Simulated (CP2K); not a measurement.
**GFN2-xTB run of BSbNH3OF2 (SMILES [NH2][Sb]([OH])[B](F)F)**

What is the vertical electron affinity of BSbNH3OF2 at GFN2-xTB? 

Program for the calculation: CP2K 2026.2.

2 further runs of the same task are left out: 2 that didn't finish.

## (1) The structure to begin with

The species is BSbNH3OF2 (9 atoms), meant as a singlet with charge 0. As SMILES, `[NH2][Sb]([OH])[B](F)F`. The shape comes from a force field and isn't a relaxed structure. This is one conformer, not always the lowest.

Bond lengths: N1–Sb2 2.071 Å, Sb2–O3 2.018 Å, Sb2–B4 2.213 Å, B4–F5 1.476 Å, B4–F6 1.467 Å, N1–H7 0.995 Å, N1–H8 1.067 Å, O3–H9 1.005 Å. Angles: N1–Sb2–O3 91.4°, N1–Sb2–B4 95.5°, O3–Sb2–B4 91.8°, Sb2–B4–F5 119.8°, Sb2–B4–F6 121.2°, F5–B4–F6 117.9°, Sb2–N1–H7 108.9°, Sb2–N1–H8 104.5°, Sb2–O3–H9 106.9°, H7–N1–H8 109.1°.

## (2) Energy and forces at GFN2-xTB

Input file gas.inp:

```
&GLOBAL
   PROJECT_NAME gas
   RUN_TYPE ENERGY_FORCE
   PRINT_LEVEL MEDIUM
&END GLOBAL
&FORCE_EVAL
   METHOD QS
   &DFT
      CHARGE 0
      MULTIPLICITY 1
      &QS
         METHOD XTB
         EPS_DEFAULT 1.0E-10
         &XTB
            GFN_TYPE TBLITE
            &TBLITE
               METHOD GFN2
            &END TBLITE
            CHECK_ATOMIC_CHARGES F
         &END XTB
      &END QS
      &POISSON
         PERIODIC NONE
         POISSON_SOLVER ANALYTIC
      &END POISSON
      ! self-consistent field
      &SCF
         SCF_GUESS ATOMIC
         EPS_SCF 1.0E-07
         MAX_SCF 150
         ADDED_MOS 8
         &DIAGONALIZATION
            ALGORITHM STANDARD
         &END DIAGONALIZATION
         &MIXING
            METHOD DIRECT_P_MIXING
            ALPHA 0.4
         &END MIXING
         &SMEAR ON
            METHOD FERMI_DIRAC
            ELECTRONIC_TEMPERATURE [K] 300
         &END SMEAR
      &END SCF
      &PRINT
         &MOMENTS
            PERIODIC F
            REFERENCE COM
            MAX_MOMENT 1
         &END MOMENTS
         &MO ON
            ENERGIES T
            OCCUPATION_NUMBERS T
            NDIGITS 6
            &EACH
               QS_SCF 0
            &END EACH
            ADD_LAST NUMERIC
         &END MO
         &HIRSHFELD OFF
         &END HIRSHFELD
      &END PRINT
   &END DFT
   &SUBSYS
      &CELL
         ABC [angstrom] 12.5 14.9 14.1
         PERIODIC NONE
      &END CELL
      &COORD
         N     -0.590200    -1.428000    -0.621000
         Sb     1.122500    -0.298300    -0.337400
         O      0.757000    -0.148500     1.641200
         B      0.158500     1.654200    -0.733400
         F     -0.349200     1.960800    -2.085500
         F     -0.226000     2.548700     0.363700
         H     -0.432200    -2.345900    -0.272300
         H     -1.329100    -0.948100    -0.019000
         H      0.977100    -1.041100     2.046700
      &END COORD
      &TOPOLOGY
         &CENTER_COORDINATES
         &END CENTER_COORDINATES
      &END TOPOLOGY
   &END SUBSYS
   &PRINT
      &FORCES ON
      &END FORCES
   &END PRINT
&END FORCE_EVAL
```

On the command line:

```sh
$ OMP_NUM_THREADS=1 cp2k.psmp gas.inp > gas.out
```

What it wrote:

```text
CP2K| version string:                                       CP2K version 2026.2
[...]
 GLOBAL| Method name                                                        CP2K
[...]
 GLOBAL| Run type                                                   ENERGY_FORCE
[...]
                             - Atoms:                                          9
[...]
                             - Spherical basis functions:                     32
[...]
 Number of electrons:                                                         36
[...]
  *** SCF run converged in    23 steps ***
[...]
  Fermi energy:                                                -0.34101324824287
[...]
 TB_DIPOLE| Moment [Debye]          2.16766052      -3.41156692      -0.04299708
 TB_DIPOLE| Derivative [a.u.]       0.00000000       0.00000000       0.00000000
[...]
 ENERGY| Total FORCE_EVAL ( QS ) energy [hartree]            -21.493084140050392
 FORCES| Atomic forces [hartree/bohr]
 FORCES|   Atom     x               y               z               |f|
 FORCES|      1 -1.74555127E-02  4.10392621E-02  8.11700124E-03   4.53299202E-02
 FORCES|      2  3.44549609E-03 -1.43115567E-02  5.44244687E-03   1.56943406E-02
 FORCES|      3  1.00970463E-02 -3.16137173E-02  5.77477401E-03   3.36856865E-02
 FORCES|      4 -5.50327550E-02  5.73506963E-02 -6.96037858E-03   7.97881781E-02
 FORCES|      5  2.65508975E-02 -8.85927225E-03  7.47653616E-02   7.98329265E-02
 FORCES|      6  1.94873510E-02 -4.27333786E-02 -6.68870327E-02   8.17298822E-02
 FORCES|      7 -5.97836564E-04 -1.37440064E-02  7.79459098E-03   1.58117288E-02
 FORCES|      8  2.08613400E-02 -2.00474863E-02 -1.74374685E-02   3.37810971E-02
 FORCES|      9 -7.35602665E-03  3.29194591E-02 -1.06092949E-02   3.53604165E-02
 FORCES| Sum     7.63278329E-17  1.04083409E-16 -2.13370988E-16
 FORCES| Total atomic force                                       2.49372156E-16
[...]
```

Run time: 0.24 s. Hardware: 1 thread of Arm Neoverse V2, shared host.

## (3) The doublet anion, same level

Input file gas.inp:

```
&FORCE_EVAL
  METHOD Quickstep
  &DFT
    CHARGE -1
    MULTIPLICITY 2
    UKS T
    &QS
      METHOD XTB
      EPS_DEFAULT 1.0E-10
      &XTB
        GFN_TYPE TBLITE
        &TBLITE
          METHOD GFN2
        &END TBLITE
        CHECK_ATOMIC_CHARGES F
      &END XTB
    &END QS
    &POISSON
      PERIODIC NONE
      POISSON_SOLVER ANALYTIC
    &END POISSON
    &SCF
      SCF_GUESS ATOMIC
      EPS_SCF 1.0E-07
      MAX_SCF 150
      ADDED_MOS 8
      &DIAGONALIZATION
        ALGORITHM STANDARD
      &END DIAGONALIZATION
      &MIXING
        METHOD DIRECT_P_MIXING
        ALPHA 0.4
      &END MIXING
    &END SCF
    # extra output
    &PRINT
      &MOMENTS
        PERIODIC F
        REFERENCE COM
        MAX_MOMENT 1
      &END MOMENTS
      &MO ON
        ENERGIES T
        OCCUPATION_NUMBERS T
        NDIGITS 6
        &EACH
          QS_SCF 0
        &END EACH
        ADD_LAST NUMERIC
      &END MO
      &HIRSHFELD OFF
      &END HIRSHFELD
    &END PRINT
  &END DFT
  &SUBSYS
    &CELL
      ABC 12.5 14.9 14.1
      PERIODIC NONE
    &END CELL
    &COORD
      N     -0.590200    -1.428000    -0.621000
      Sb     1.122500    -0.298300    -0.337400
      O      0.757000    -0.148500     1.641200
      B      0.158500     1.654200    -0.733400
      F     -0.349200     1.960800    -2.085500
      F     -0.226000     2.548700     0.363700
      H     -0.432200    -2.345900    -0.272300
      H     -1.329100    -0.948100    -0.019000
      H      0.977100    -1.041100     2.046700
    &END COORD
    &TOPOLOGY
      &CENTER_COORDINATES
      &END CENTER_COORDINATES
    &END TOPOLOGY
  &END SUBSYS
  &PRINT
    &FORCES ON
    &END FORCES
  &END PRINT
&END FORCE_EVAL
&GLOBAL
  PROJECT gas
  RUN_TYPE ENERGY_FORCE
  PRINT_LEVEL MEDIUM
&END GLOBAL
```

On the command line:

```sh
$ OMP_NUM_THREADS=1 cp2k.psmp -i gas.inp > gas.out 2>&1
```

What it wrote:

```text
CP2K| version string:                                       CP2K version 2026.2
[...]
 GLOBAL| Method name                                                        CP2K
[...]
 GLOBAL| Run type                                                   ENERGY_FORCE
[...]
                             - Atoms:                                          9
[...]
                             - Spherical basis functions:                     32
[...]
 Number of electrons:                                                         19
[...]
  *** SCF run converged in    24 steps ***
[...]
  Fermi energy:                                                -0.03392195777485
[...]
 TB_DIPOLE| Moment [Debye]          4.80243690      -4.76825719      -0.30102789
 TB_DIPOLE| Derivative [a.u.]       0.00000000       0.00000000       0.00000000
[...]
 ENERGY| Total FORCE_EVAL ( QS ) energy [hartree]            -21.666715467997179
 FORCES| Atomic forces [hartree/bohr]
 FORCES|   Atom     x               y               z               |f|
 FORCES|      1 -3.74301377E-02  1.90523649E-02  7.41896600E-03   4.26503091E-02
 FORCES|      2  9.55510940E-03  3.03415839E-02 -1.25125134E-02   3.41829610E-02
 FORCES|      3  1.01791325E-02 -3.51935709E-02  2.35437246E-02   4.35489282E-02
 FORCES|      4 -2.44199259E-04 -2.41460604E-03  2.80116113E-03   3.70627297E-03
 FORCES|      5  7.87240358E-03  1.75422699E-03  2.02055991E-02   2.17558794E-02
 FORCES|      6  8.35539534E-04 -9.63334581E-03 -2.07480541E-02   2.28906362E-02
 FORCES|      7 -4.08273405E-03 -1.66602260E-02  1.02762979E-02   1.99958532E-02
 FORCES|      8  2.15941937E-02 -2.03615723E-02 -1.81201266E-02   3.47741545E-02
 FORCES|      9 -8.27930779E-03  3.31151454E-02 -1.28650547E-02   3.64783419E-02
 FORCES| Sum    -6.59194921E-17 -4.16333634E-17 -7.11236625E-17
 FORCES| Total atomic force                                       1.05533368E-16
[...]
```

Run time: 0.28 s. Hardware: 1 thread of Arm Neoverse V2, shared host.

## (4) Outcome

At GFN2-xTB:

| quantity | value |
| --- | --- |
| singlet BSbNH3OF2: total energy | -21.49308 Eh |
| singlet BSbNH3OF2: dipole moment (from atomic charges alone) | 4.04 D |
| singlet BSbNH3OF2: HOMO energy | -10.72 eV |
| singlet BSbNH3OF2: LUMO energy | -8.40 eV |
| singlet BSbNH3OF2: HOMO–LUMO gap | 2.31 eV |
| singlet BSbNH3OF2: largest force on an atom | 4.203 eV/Å |
| doublet anion: total energy | -21.66672 Eh |
| doublet anion: HOMO energy (highest over α and β) | -1.18 eV |
| doublet anion: LUMO energy (lowest over α and β) | -0.66 eV |
| doublet anion: largest force on an atom | 2.239 eV/Å |
| vertical electron affinity (to the doublet anion) | 4.725 eV |

**Reading.** At fixed nuclei the extra electron is bound by 4.72 eV (456 kJ/mol). The largest force (singlet BSbNH3OF2) is 4.20 eV/Å: the shape isn't a stationary point for this species at this level. A minimal valence basis can't be trusted even for the sign of an electron affinity. No empirical shift is applied, and without it xTB methods put this difference several eV too high. The dipole (singlet BSbNH3OF2) comes from point charges on the atoms alone, without atomic dipoles, so it is partial.
